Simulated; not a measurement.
# LiS2: from a guess to a relaxed structure, part 4 of 4

Aim: relax a trial structure of LiS2 and see where it ends.

DFT PBE, scalar-relativistic, plane waves, PAW. Earlier steps stand in the parts before.

## 6. Final relaxation

The end of the coarse run is the new start.

input.yaml

```yaml
crystal:
  lattice:
    - [5.0905445753, 0.0, 0.0]
    - [0.0, 5.0905445753, 0.0]
    - [0.0, 0.0, 31.2694456939]
  atoms:
    - { symbol: Li, position: [1.0, 0.0, 0.324024812] }
    - { symbol: Li, position: [1.0, 0.0, 0.1876567879] }
    - { symbol: S, position: [0.0, 0.5, 0.2558407999] }
    - { symbol: S, position: [0.5, 1.0, 0.2558407999] }
    - { symbol: S, position: [0.5, 0.5, 0.2558407999] }
    - { symbol: S, position: [1.0, 1.0, 0.2558407999] }
  periodic: [true, true, false]
basis:
  ecutwfc: 420
kpoints:
  mp_grid: { grid: [8, 8, 1] }
hamiltonian:
  xc: pbe
scf:
  occupations: { method: gaussian, width: 0.1 }
output:
  forces: true
  stress: true
  eigenvalues: true
  write_density: true
  write_potential: true
  elf: true
  volumetric_format: npy
relax:
  adjacent_minimum: "off"
  f_tol: 0.01
  max_steps: 80
  cell: { stress_2d_tol: 0.02 }
```

Started as:

```sh
$ dft run input.yaml --threads 1 --pin off --max-ram 2048MiB --backend cpu --events-out ev --progress --plain --runs-dir out
```

Output:

```text
Warning: crystal.periodic: the lattice vector that does not repeat stood 0.000° off the slab's normal, 31.269 Å along it as the deck builds it. The run solves the slab on a vector along the normal, 32.328 Å long, with every atom where it was (on the deck's vector they left 27.01 Å outside them, and the widest stretch free of ions among them is 2.13 Å). A fractional position that the run reports is one of the run's cell, which starts as this one, and not of the deck's: it goes into a deck with that cell's vectors. The slab on that cell runs as it stands in a deck that lists each atom with its symbol and moment, types crystal.periodic and leaves out crystal.checkpoint, crystal.saddle_side, crystal.structure_sha256, crystal.space_group, crystal.setting, crystal.reduce_to_primitive, crystal.supercell, crystal.defects and each atom's wyckoff. Where those keys changed the vectors of the plane, lay the indices of each lattice_plane and lattice_line anew on these rows. Along the normal they count this vector already. An outside_sphere can name other atoms there (type this run's as sites). In the order of the run's atom list the slab is: crystal.lattice: [[5.0905445753, 0.0, 0.0], [0.0, 5.0905445753, 0.0], [0.0, 0.0, 32.32830504795879]]; position: [1.0, 0.0, 0.31341192330619566]; position: [1.0, 0.0, 0.1815104048797406]; position: [0.0, 0.5, 0.24746116404460577]; position: [0.5, 1.0, 0.24746116404460577]; position: [0.5, 0.5, 0.24746116404460577]; position: [1.0, 1.0, 0.24746116404460577];
Warning: RAYON_NUM_THREADS=1 ignored (pool sized by the plan → 1); use --threads N
crystal.periodic: the lattice vector that does not repeat stood 0.000° off the slab's normal, 31.269 Å along it as the deck builds it. The run solves the slab on a vector along the normal, 32.328 Å long, with every atom where it was (on the deck's vector they left 27.01 Å outside them, and the widest stretch free of ions among them is 2.13 Å). A fractional position that the run reports is one of the run's cell, which starts as this one, and not of the deck's: it goes into a deck with that cell's vectors. The slab on that cell runs as it stands in a deck that lists each atom with its symbol and moment, types crystal.periodic and leaves out crystal.checkpoint, crystal.saddle_side, crystal.structure_sha256, crystal.space_group, crystal.setting, crystal.reduce_to_primitive, crystal.supercell, crystal.defects and each atom's wyckoff. Where those keys changed the vectors of the plane, lay the indices of each lattice_plane and lattice_line anew on these rows. Along the normal they count this vector already. An outside_sphere can name other atoms there (type this run's as sites). In the order of the run's atom list the slab is: crystal.lattice: [[5.0905445753, 0.0, 0.0], [0.0, 5.0905445753, 0.0], [0.0, 0.0, 32.32830504795879]]; position: [1.0, 0.0, 0.31341192330619566]; position: [1.0, 0.0, 0.1815104048797406]; position: [0.0, 0.5, 0.24746116404460577]; position: [0.5, 1.0, 0.24746116404460577]; position: [0.5, 0.5, 0.24746116404460577]; position: [1.0, 1.0, 0.24746116404460577];
Engine: dft, aarch64-unknown-linux-gnu
Pseudopotentials: kind: paw
Pseudopotential: Li, paw, valence charge 3, recommended cutoff 420 eV (normal), Li.paw
Pseudopotential: S, paw, valence charge 6, recommended cutoff 420 eV (normal), S.paw
Functional definition: PBE
  parameter kappa = 0.804
  parameter beta = 0.06672455060314922
  exchange = pbe_x(kappa = kappa, mu = beta*pi^2/3)
  correlation = pbe_c(beta = beta)
Crystal: 6 atoms, lattice volume = 837.744 Å³
Basis set: ecut = 420 eV, 16373 PW (Γ), exchange–correlation on 72×72×450 points (8 copies of the dense FFT grid, shifted against one another)
Bands: 21, of which v1, the nominal top of the filled ones, is band 15 counted from 1 (14 counted from 0)
Symmetry: 16 space group operations
Space group: P4/mmm (ITA 123), of the structure as read, at distance tolerance 9.4e-5 Å
k-points: 15 of 64
Non-local potential: Li, projectors of the file, l = 0: 3, l = 1: 2, l = 2: 1
Non-local potential: S, projectors of the file, l = 0: 2, l = 1: 2, l = 2: 2
PAW form: soft (Blöchl's): semilocal exchange-correlation on the pseudo side does not see the compensation charge
PAW one-centre angular grid: Li, 110 points (default); XC on 64 Gauss nodes
PAW one-centre angular grid: S, 110 points (default); XC on 64 Gauss nodes
Initial density: superposition of atomic densities (neutral atoms: chi_scale 0, normalization atom), corrected by the library's trained network
Initial wavefunctions: pseudopotential atomic-orbital guess
Functional: x = pbe(κ = 0.804, μ = 0.2195149727645171), c = pbe(β = 0.06672455060314922)
SCF iter   1: F=—  HF=-4016.611337 eV  |F-HF|=—  |Δ(HF+E_count)|=         —  Δρ=3.27e-3  dr2=7.82e-1  ethr=1.77e-3  ⟨swp⟩=10.2  Hψ=2095  notcnv=0
preconditioner: auto → LDOS  [metal: Δε(μ)=0.024 eV  Ē_g=6.494 eV  σ=0.100 eV  W_gap=0.13  n_scr=52 (ndim 8)  ℏωp=6.2 eV  f_vac=0.782  D(μ)=5.34/eV (n_scr^D=10)  β→1.0]
SCF iter   2: F=—  HF=-4016.548514 eV  |F-HF|=—  |Δ(HF+E_count)|=   6.28e-2  Δρ=1.04e-3  dr2=4.04e-2  ethr=1.77e-3  ⟨swp⟩=2.2  Hψ=509  notcnv=0  defer=14
SCF iter   3: F=—  HF=-4016.548704 eV  |F-HF|=—  |Δ(HF+E_count)|=   1.89e-4  Δρ=4.62e-4  dr2=1.11e-2  ethr=1.35e-4  ⟨swp⟩=2.7  Hψ=427  notcnv=0  defer=15
SCF iter   4: F=—  HF=-4016.547992 eV  |F-HF|=—  |Δ(HF+E_count)|=   7.12e-4  Δρ=1.95e-4  dr2=2.08e-3  ethr=3.70e-5  ⟨swp⟩=2.4  Hψ=373  notcnv=0  defer=14
SCF iter   5: F=—  HF=-4016.547836 eV  |F-HF|=—  |Δ(HF+E_count)|=   1.56e-4  Δρ=6.74e-5  dr2=1.70e-4  ethr=6.92e-6  ⟨swp⟩=2.5  Hψ=475  notcnv=0  defer=14
SCF iter   6: F=—  HF=-4016.547846 eV  |F-HF|=—  |Δ(HF+E_count)|=   1.00e-5  Δρ=1.93e-5  dr2=2.41e-5  ethr=5.66e-7  ⟨swp⟩=2.3  Hψ=456  notcnv=0  defer=14
SCF iter   7: F=—  HF=-4016.548146 eV  |F-HF|=—  |Δ(HF+E_count)|=   3.00e-4  Δρ=8.77e-6  dr2=2.32e-6  ethr=8.05e-8  ⟨swp⟩=2.5  Hψ=483  notcnv=0  defer=14
SCF iter   8: F=—  HF=-4016.548150 eV  |F-HF|=—  |Δ(HF+E_count)|=   4.63e-6  Δρ=4.36e-6  dr2=7.51e-7  ethr=7.73e-9  ⟨swp⟩=2.6  Hψ=476  notcnv=0  defer=14
SCF iter   9: F=—  HF=-4016.548152 eV  |F-HF|=—  |Δ(HF+E_count)|=   1.64e-6  Δρ=1.78e-6  dr2=2.05e-7  ethr=2.50e-9  ⟨swp⟩=2.7  Hψ=466  notcnv=0  defer=14
iter 10 did not close the SCF: its close was put off until two iterations running show no level that it waits for move by more than its bar (scf_convergence_deferred on its scf_iter line)
SCF iter  10: F=-4016.548152 eV  HF=-4016.548152 eV  |F-HF|=2.27e-9  |Δ(HF+E_count)|=   7.18e-8  Δρ=3.57e-7  dr2=1.42e-9  ethr=3.33e-10  ⟨swp⟩=24.3  Hψ=3203  notcnv=0
iter 11 did not close the SCF: its close was put off until two iterations running show no level that it waits for move by more than its bar (scf_convergence_deferred on its scf_iter line)
SCF iter  11: F=-4016.548152 eV  HF=-4016.548152 eV  |F-HF|=3.38e-10  |Δ(HF+E_count)|=   2.55e-9  Δρ=7.06e-8  dr2=8.03e-11  ethr=4.74e-12  ⟨swp⟩=7.3  Hψ=1975  notcnv=0
SCF iter  12: F=-4016.548152 eV  HF=-4016.548152 eV  |F-HF|=9.09e-13  |Δ(HF+E_count)|=  3.57e-10  Δρ=1.96e-8  dr2=5.78e-12  ethr=1.00e-12  ⟨swp⟩=6.7  Hψ=1740  notcnv=0
SCF 1 converged in 12 iterations: F = -4016.548152 eV  dr2 = 5.78e-12
relax step   1: F+E_penalty+E_count = -4016.54815212 eV  Δ(F+E_penalty+E_count) = +0.000e0 eV  max|allowed force component| = 6.447e-2 eV/Å  Δτ_max = 0.0000 Å  P = -0.452 N/m  Ω = 837.744 Å³  fix = [c, alpha, beta]  reactions: c -0.000 N/m  (12 SCF iters, dr2 threshold 1.00e-7 eV, accepted)
Crystal: 6 atoms, lattice volume = 832.002 Å³
Basis set: ecut = 420 eV, 16233 PW (Γ), exchange–correlation on 72×72×450 points (8 copies of the dense FFT grid, shifted against one another)
Initial density: handed on by an earlier stage of this run
Initial wavefunctions: those handed on with the density
iter 1 solved again at ethr=2.16e-6 eV; its pass at ethr=3.10e-3 eV (dr2=6.48e-4 eV) is discarded
SCF iter   1: F=—  HF=-4016.552224 eV  |F-HF|=—  |Δ(HF+E_count)|=         —  Δρ=1.32e-4  dr2=5.78e-4  ethr=2.16e-6  ⟨swp⟩=3.2  Hψ=1802  notcnv=0
preconditioner: auto → LDOS  [metal: Δε(μ)=0.024 eV  Ē_g=6.129 eV  σ=0.100 eV  W_gap=0.13  n_scr=52 (ndim 8)  ℏωp=6.0 eV  f_vac=0.770  D(μ)=3.45/eV (n_scr^D=8)  β→1.0]
SCF iter   2: F=—  HF=-4016.552156 eV  |F-HF|=—  |Δ(HF+E_count)|=   6.87e-5  Δρ=4.41e-5  dr2=1.60e-4  ethr=1.93e-6  ⟨swp⟩=2.1  Hψ=414  notcnv=0
SCF iter   3: F=—  HF=-4016.552454 eV  |F-HF|=—  |Δ(HF+E_count)|=   2.98e-4  Δρ=2.36e-5  dr2=2.20e-5  ethr=5.33e-7  ⟨swp⟩=1.5  Hψ=334  notcnv=0
SCF iter   4: F=—  HF=-4016.552454 eV  |F-HF|=—  |Δ(HF+E_count)|=   7.65e-7  Δρ=1.39e-5  dr2=4.61e-6  ethr=7.33e-8  ⟨swp⟩=2.2  Hψ=468  notcnv=0
SCF iter   5: F=—  HF=-4016.552454 eV  |F-HF|=—  |Δ(HF+E_count)|=   2.16e-7  Δρ=3.02e-6  dr2=2.64e-7  ethr=1.54e-8  ⟨swp⟩=2.1  Hψ=447  notcnv=0
SCF iter   6: F=-4016.552455 eV  HF=-4016.552454 eV  |F-HF|=1.08e-7  |Δ(HF+E_count)|=   3.08e-7  Δρ=1.34e-6  dr2=6.88e-8  ethr=8.66e-10  ⟨swp⟩=16.7  Hψ=2942  notcnv=0
SCF 2 converged in 6 iterations: F = -4016.552455 eV  dr2 = 6.88e-8
relax step   2: F+E_penalty+E_count = -4016.55245455 eV  Δ(F+E_penalty+E_count) = -4.302e-3 eV  max|allowed force component| = 1.508e-2 eV/Å  Δτ_max = 0.0054 Å  P = -0.243 N/m  Ω = 832.002 Å³  energy of the carried Pulay correction = +1.640e-5 eV  fix = [c, alpha, beta]  reactions: c -0.000 N/m  (6 SCF iters, dr2 threshold 2.60e-7 eV, accepted)
Crystal: 6 atoms, lattice volume = 825.501 Å³
Basis set: ecut = 420 eV, 16185 PW (Γ), exchange–correlation on 72×72×450 points (8 copies of the dense FFT grid, shifted against one another)
iter 1 solved again at ethr=5.59e-6 eV; its pass at ethr=3.10e-3 eV (dr2=1.68e-3 eV) is discarded
SCF iter   1: F=—  HF=-4016.553932 eV  |F-HF|=—  |Δ(HF+E_count)|=         —  Δρ=1.41e-4  dr2=1.54e-3  ethr=5.59e-6  ⟨swp⟩=2.6  Hψ=1659  notcnv=0
preconditioner: auto → LDOS  [metal: Δε(μ)=0.031 eV  Ē_g=6.082 eV  σ=0.100 eV  W_gap=0.17  n_scr=52 (ndim 8)  ℏωp=6.0 eV  f_vac=0.767  D(μ)=3.60/eV (n_scr^D=8)  β→1.0]
SCF iter   2: F=—  HF=-4016.553771 eV  |F-HF|=—  |Δ(HF+E_count)|=   1.61e-4  Δρ=5.85e-5  dr2=2.79e-4  ethr=5.13e-6  ⟨swp⟩=1.5  Hψ=332  notcnv=0
SCF iter   3: F=—  HF=-4016.553753 eV  |F-HF|=—  |Δ(HF+E_count)|=   1.71e-5  Δρ=4.64e-5  dr2=4.66e-5  ethr=9.30e-7  ⟨swp⟩=2.3  Hψ=494  notcnv=0
SCF iter   4: F=—  HF=-4016.554050 eV  |F-HF|=—  |Δ(HF+E_count)|=   2.96e-4  Δρ=1.08e-5  dr2=5.53e-6  ethr=1.55e-7  ⟨swp⟩=2.2  Hψ=429  notcnv=0
SCF iter   5: F=—  HF=-4016.554051 eV  |F-HF|=—  |Δ(HF+E_count)|=   1.26e-6  Δρ=3.88e-6  dr2=4.57e-7  ethr=1.84e-8  ⟨swp⟩=2.0  Hψ=434  notcnv=0
SCF iter   6: F=—  HF=-4016.554052 eV  |F-HF|=—  |Δ(HF+E_count)|=   5.56e-7  Δρ=1.72e-6  dr2=1.12e-7  ethr=2.41e-10  ⟨swp⟩=17.3  Hψ=2985  notcnv=0
SCF iter   7: F=-4016.554052 eV  HF=-4016.554052 eV  |F-HF|=3.82e-9  |Δ(HF+E_count)|=   1.88e-7  Δρ=9.67e-7  dr2=2.04e-8  ethr=2.41e-10  ⟨swp⟩=11.8  Hψ=2330  notcnv=0
the search or the solves at the SCF's close seem to have found levels that the self-consistency loop had missed (the run counts 1). By its estimate they hold under 1e-12 electrons; where the run keeps them, the occupations were computed again with them
SCF 3 converged in 7 iterations: F = -4016.554052 eV  dr2 = 2.04e-8
relax step   3: F+E_penalty+E_count = -4016.55405192 eV  Δ(F+E_penalty+E_count) = -1.597e-3 eV  max|allowed force component| = 1.603e-2 eV/Å  Δτ_max = 0.0020 Å  P = -0.008 N/m  Ω = 825.501 Å³  energy of the carried Pulay correction = +3.509e-5 eV  fix = [c, alpha, beta]  reactions: c -0.000 N/m  (7 SCF iters, dr2 threshold 7.23e-8 eV, accepted)
[... 9 lines left out ...]
relax step   4: F+E_penalty+E_count = -4016.55409085 eV  Δ(F+E_penalty+E_count) = -3.894e-5 eV  max|allowed force component| = 6.867e-3 eV/Å  Δτ_max = 0.0015 Å  P = -0.002 N/m  Ω = 825.218 Å³  energy of the carried Pulay correction = +3.591e-5 eV  fix = [c, alpha, beta]  reactions: c -0.000 N/m  (5 SCF iters, dr2 threshold 1.61e-8 eV, accepted)
Initial wavefunctions: pseudopotential atomic-orbital guess (no wavefunctions were taken with the density)
iter 1 solved again at ethr=4.24e-7 eV; its pass at ethr=3.10e-3 eV (dr2=1.27e-4 eV) is discarded
SCF iter   1: F=—  HF=-4016.553761 eV  |F-HF|=—  |Δ(HF+E_count)|=         —  Δρ=1.55e-6  dr2=1.65e-8  ethr=4.24e-7  ⟨swp⟩=5.1  Hψ=3237  notcnv=0
eigensolver tolerance schedule: the retry pair's looser diagonalisation over-reported the residual by 7698.47 of it (diagonalisation noise at an unbounded share of the residual, at the tolerance the schedule requests for it); recorded, not acted on — ethr = c·dr2/N_el stays at c = 1.0e-1
preconditioner: auto → LDOS  [metal: Δε(μ)=0.031 eV  Ē_g=5.744 eV  σ=0.100 eV  W_gap=0.17  n_scr=52 (ndim 8)  ℏωp=5.9 eV  f_vac=0.764  D(μ)=3.52/eV (n_scr^D=8)  β→1.0]
SCF iter   2: F=—  HF=-4016.554059 eV  |F-HF|=—  |Δ(HF+E_count)|=   2.98e-4  Δρ=9.69e-7  dr2=7.17e-9  ethr=5.51e-11  ⟨swp⟩=5.0  Hψ=1030  notcnv=0
SCF iter   3: F=—  HF=-4016.554059 eV  |F-HF|=—  |Δ(HF+E_count)|=   3.47e-9  Δρ=3.35e-7  dr2=1.67e-9  ethr=2.39e-11  ⟨swp⟩=1.5  Hψ=391  notcnv=0
SCF iter   4: F=—  HF=-4016.554059 eV  |F-HF|=—  |Δ(HF+E_count)|=   2.54e-9  Δρ=2.09e-7  dr2=4.87e-10  ethr=5.58e-12  ⟨swp⟩=3.0  Hψ=582  notcnv=0
SCF iter   5: F=—  HF=-4016.554059 eV  |F-HF|=—  |Δ(HF+E_count)|=  6.34e-10  Δρ=1.55e-7  dr2=1.49e-10  ethr=1.62e-12  ⟨swp⟩=2.7  Hψ=505  notcnv=0
SCF iter   6: F=—  HF=-4016.554059 eV  |F-HF|=—  |Δ(HF+E_count)|=  8.59e-11  Δρ=4.99e-8  dr2=2.52e-11  ethr=1.00e-12  ⟨swp⟩=2.3  Hψ=480  notcnv=0
SCF iter   7: F=—  HF=-4016.554059 eV  |F-HF|=—  |Δ(HF+E_count)|=  6.82e-12  Δρ=1.93e-8  dr2=4.91e-12  ethr=1.00e-12  ⟨swp⟩=1.4  Hψ=329  notcnv=0
SCF iter   8: F=-4016.554059 eV  HF=-4016.554059 eV  |F-HF|=1.82e-12  |Δ(HF+E_count)|=  1.68e-11  Δρ=4.11e-9  dr2=2.31e-13  ethr=1.00e-12  ⟨swp⟩=14.2  Hψ=2122  notcnv=0
SCF 5 converged in 8 iterations: F = -4016.554059 eV  dr2 = 2.31e-13
relax step   5: F+E_penalty+E_count = -4016.55405928 eV  Δ(F+E_penalty+E_count) = +3.157e-5 eV  max|allowed force component| = 6.908e-3 eV/Å  Δτ_max = 0.0000 Å  P = -0.002 N/m  Ω = 825.218 Å³  fix = [c, alpha, beta]  reactions: c -0.000 N/m  stress off target by 2.01e-3 N/m on what of the cell is left free  SCF on the basis re-selected at this cell (its energy is not comparable with the rows above)  (8 SCF iters)
basis re-selected at this cell: Δ(F+E_penalty+E_count) = +3.157e-5 eV, ΔP = -0.000 N/m vs the last step (what re-selecting the basis moved, of the pressure what is left beyond the Pulay correction that the steps carried, after the strain that the cell walked since its last selection, with what the two solves' SCF thresholds leave and, on support functions, any second-order correction that the steps lacked; it is no measure of the basis error at this ecutwfc). This SCF's stress stands 2.01e-3 N/m from its target on what of the cell is left free (relax.cell.stress_2d_tol is 2.00e-2 N/m) and its largest allowed force component is 6.91e-3 eV/Å (relax.f_tol is 1.00e-2 eV/Å): within both
SCF converged after 8 iterations
Free energy (F): -4016.554059 eV
Harris-Foulkes:  -4016.554059 eV  (|F-HF|=1.82e-12)
Internal energy: -4016.536466 eV  (E = F + TS)
E sigma→0 (E₀):  -4016.545262 eV
Entropy (-TS):   -0.017594 eV (-2.932 meV/atom)
Fermi energy:    -1.928336 eV
--- Per-component energies (eV) ---
  E_band       = -410.051181
  E_kinetic    = 462.374380
  E_local      = -22804.153391  (includes V_loc(G=0)·N_el)
  E_nonlocal   = 50.304164
  E_hartree    = 11149.471216
  E_xc         = -406.124829
  E_vxc        = -372.416141  (∫ρ·V_xc dr)
  E_paw        = -2442.671791  (= ΣΔE_a)
  E_vpaw       = -45.102598  (= ΣTr[D̂ρ^β])
  E_aug_tail   = 0.000037  (compensation charges beyond the density's cutoff)
  E_ewald      = 9974.263750
  E_smearing   = -0.017594  (= −TS)
  E_closure    = 0.000000  (closes the sum)
  Σ components = -4016.554059   (vs F -4016.554059, Δ=0.00e0)
--- Forces (eV/Å), atoms counted from 1 ---
  atom   1  Li     0.00000000     0.00000000     0.00690792
  atom   2  Li    -0.00000000    -0.00000000    -0.00690792
  atom   3  S      0.00000000     0.00000000     0.00000000
  atom   4  S      0.00000000     0.00000000     0.00000000
  atom   5  S      0.00000000     0.00000000     0.00000000
  atom   6  S      0.00000000    -0.00000000     0.00000000
  max |Σ_I F_I| component: 1.73e-18 eV/Å
--- 2D stress c σ (N/m, compression-positive) ---
       -0.002006      -0.000000       0.000000
       -0.000000      -0.002006       0.000000
        0.000000       0.000000      -0.000000
  P = ½ c Tr σ = -0.0020 N/m
--- Band table (eV; the first three rows and the last of 15) ---
  k-point 0: bands = ["-50.3775", "-50.3773", "-17.4324", "-14.3575", "-14.1669", "-10.9719", "-8.8651", "-8.8651", "-7.0823", "-6.4265", "-6.4265", "-4.2941", "-3.7851", "-2.1215", "-1.8906", "-1.4764 (-1.4765°)", "-0.2659 (-0.2999°)", "-0.1145 (-0.1810°)", "0.6520", "0.8653", "1.1617"]
  k-point 1: bands = ["-50.3775", "-50.3773", "-17.3593", "-14.5160", "-14.1621", "-11.2285", "-8.8017", "-8.4876", "-7.0199", "-6.5633", "-6.0308", "-4.3757", "-3.8322", "-2.0398", "-1.8774", "-1.5407 (-1.5408°)", "-0.1777 (-0.2111°)", "-0.0283 (-0.0933°)", "0.4863", "0.7427", "0.9470"]
  k-point 2: bands = ["-50.3775", "-50.3773", "-17.1433", "-15.0310", "-13.9627", "-11.8083", "-8.6163", "-7.5048", "-6.9146", "-6.8416", "-5.0352", "-4.7189", "-3.7668", "-2.0692", "-1.8052", "-1.4437 (-1.4438°)", "-1.0574 (-1.0574°)", "0.0918 (0.0594°)", "0.2249 (0.1664°)", "0.9553", "1.0245"]
  k-point 14: bands = ["-50.3775", "-50.3773", "-15.6017", "-15.0230", "-15.0230", "-14.7587", "-5.8828", "-4.6044", "-4.6044", "-4.1468", "-4.1468", "-4.0277", "-4.0260", "-3.8338", "-3.2896", "-3.0795", "-3.0795", "-2.9949", "-0.0721", "-0.0689", "0.5671"]
  ° read free of the cell's end (the report's vacuum.weakly_bound_levels)
--- Relaxed structure (4 steps of the walk, 4 accepted, 1 SCFs on fresh bases) ---
  F+E_penalty+E_count = -4016.55405928 eV   max|allowed force component| = 6.908e-3 eV/Å   (the final SCF, on the basis selected at the relaxed cell)
  cell:  # Å, volume = 825.2176 Å³
    - [5.05234225954019, 3.1200065812549185e-34, 1.4488069924925926e-115]
    - [3.1200065812549185e-34, 5.05234225954019, 1.480988810623414e-115]
    - [9.20087698203802e-115, 9.405252686472316e-115, 32.32830504795879]
  atoms:
    - { symbol: Li, position: [1.0, 1.3573121174100797e-36, 0.3132308615142115] }
    - { symbol: Li, position: [1.0, 9.878445813744498e-37, 0.1816914666072417] }
    - { symbol: S, position: [-3.0088214197839094e-34, 0.5, 0.24746116406072657] }
    - { symbol: S, position: [0.5, 1.0, 0.24746116406072657] }
    - { symbol: S, position: [0.5, 0.5, 0.24746116406072657] }
    - { symbol: S, position: [1.0, 1.0, 0.24746116406072657] }
```

It took 1.9 min on 1 thread of Arm Neoverse V2, shared host; peak memory 0.81 GiB.

Step by step:

```csv
step,energy from step 1 (eV/cell),largest force component (eV/Å),area (Å²)
1,0.0000,0.0645,25.914
2,-0.0043,0.0151,25.736
3,-0.0059,0.0160,25.535
4,-0.0059,0.0069,25.526
5,-0.0059,0.0069,25.526
```

Step 1 is the start. The plane-wave basis is chosen anew at step 5, where the geometry repeats and the energy can jump. The program itself set the box along c to 32.3 Å, to cut off the images.

```csv
,before,after
a (Å),5.091,5.052
b (Å),5.091,5.052
γ (°),90.0,90.0
area (Å²/atom),4.32,4.25
thickness between outermost nuclei (Å),4.26,4.25
shortest distance (Å),2.132,2.126
layer group,p4/mmm (No. 61),p4/mmm (No. 61)
```

Density in a lattice plane of the grid's cell (edges 5.05 and 32.33 Å, at 0.000 of the third edge), which holds Li and S.

Values in e/Å³, 12 rows by 6 columns:
```
0.00 0.00 0.00 0.00 0.00 0.00
0.00 0.00 0.00 0.00 0.00 0.00
0.00 0.00 0.00 0.00 0.00 0.00
0.00 0.00 0.00 0.00 0.00 0.00
0.00 0.00 0.00 0.00 0.00 0.00
0.00 0.00 0.00 0.00 0.00 0.00
0.00 0.00 0.00 0.00 0.00 0.00
0.17 0.01 0.01 0.00 0.01 0.01
0.17 0.76 0.76 0.18 0.76 0.76
1.19 0.02 0.01 0.01 0.01 0.02
0.00 0.00 0.00 0.00 0.00 0.00
0.00 0.00 0.00 0.00 0.00 0.00
```
Columns run along the first of these edges and rows up along the second, over one cell in 6 and 12 even steps from the bottom left corner. Atoms in the plane (fractional): Li at (0.00, 0.31), Li at (0.00, 0.18), S at (0.50, 0.25), S at (0.00, 0.25).

ELF in the same plane.

Values, 12 rows by 6 columns:
```
0.00 0.00 0.00 0.00 0.00 0.00
0.00 0.00 0.00 0.00 0.00 0.00
0.00 0.00 0.00 0.00 0.00 0.00
0.00 0.00 0.00 0.00 0.00 0.00
0.00 0.00 0.00 0.00 0.00 0.00
0.01 0.01 0.01 0.01 0.01 0.01
0.67 0.59 0.40 0.30 0.40 0.59
0.62 0.01 0.06 0.07 0.06 0.01
0.04 0.77 0.77 0.04 0.77 0.77
1.00 0.00 0.06 0.10 0.06 0.00
0.70 0.62 0.43 0.32 0.43 0.62
0.03 0.03 0.02 0.02 0.02 0.03
```
Columns run along the first of these edges and rows up along the second, over one cell in 6 and 12 even steps from the bottom left corner. Atoms in the plane (fractional): Li at (0.00, 0.31), Li at (0.00, 0.18), S at (0.50, 0.25), S at (0.00, 0.25).

Both are smooth fields of the valence electrons: close to the nuclei they are not physical.

Maxima of ELF outside the ion cores: 0.95 on the S–Li line, 1.0 Å from S; 0.95 beside S, off the lines to its neighbours, 1.0 Å from S.

## 7. Results

The summary covers parts 1 to 4. Changes of volume or cell count from the first structure of part 1.

```
                              quantity                                value
symmetry at the end (tolerance 0.05 Å)          layer group p4/mmm (No. 61)
                          relaxed cell  a = 5.052 Å, b = 5.052 Å, γ = 90.0°
                                  area                         4.25 Å²/atom
    thickness between outermost nuclei                               4.25 Å
              energy over the elements                        +0.18 eV/atom
                       gap on the mesh                         none (metal)
```

What this shows: The layer group p4/mmm (No. 61) is kept, and the area per atom grows by 52.6 % from the first guess. The formation energy is positive, so the separate elements lie lower. No finished test with a distortion of lower symmetry is shown, so the end may be a saddle point. The final runs have no spin polarisation, so no magnetic state was tried and one may lie lower. Where forces pass 15 eV/Å atoms stand far too close, the PAW spheres overlap strongly and those numbers are rough.
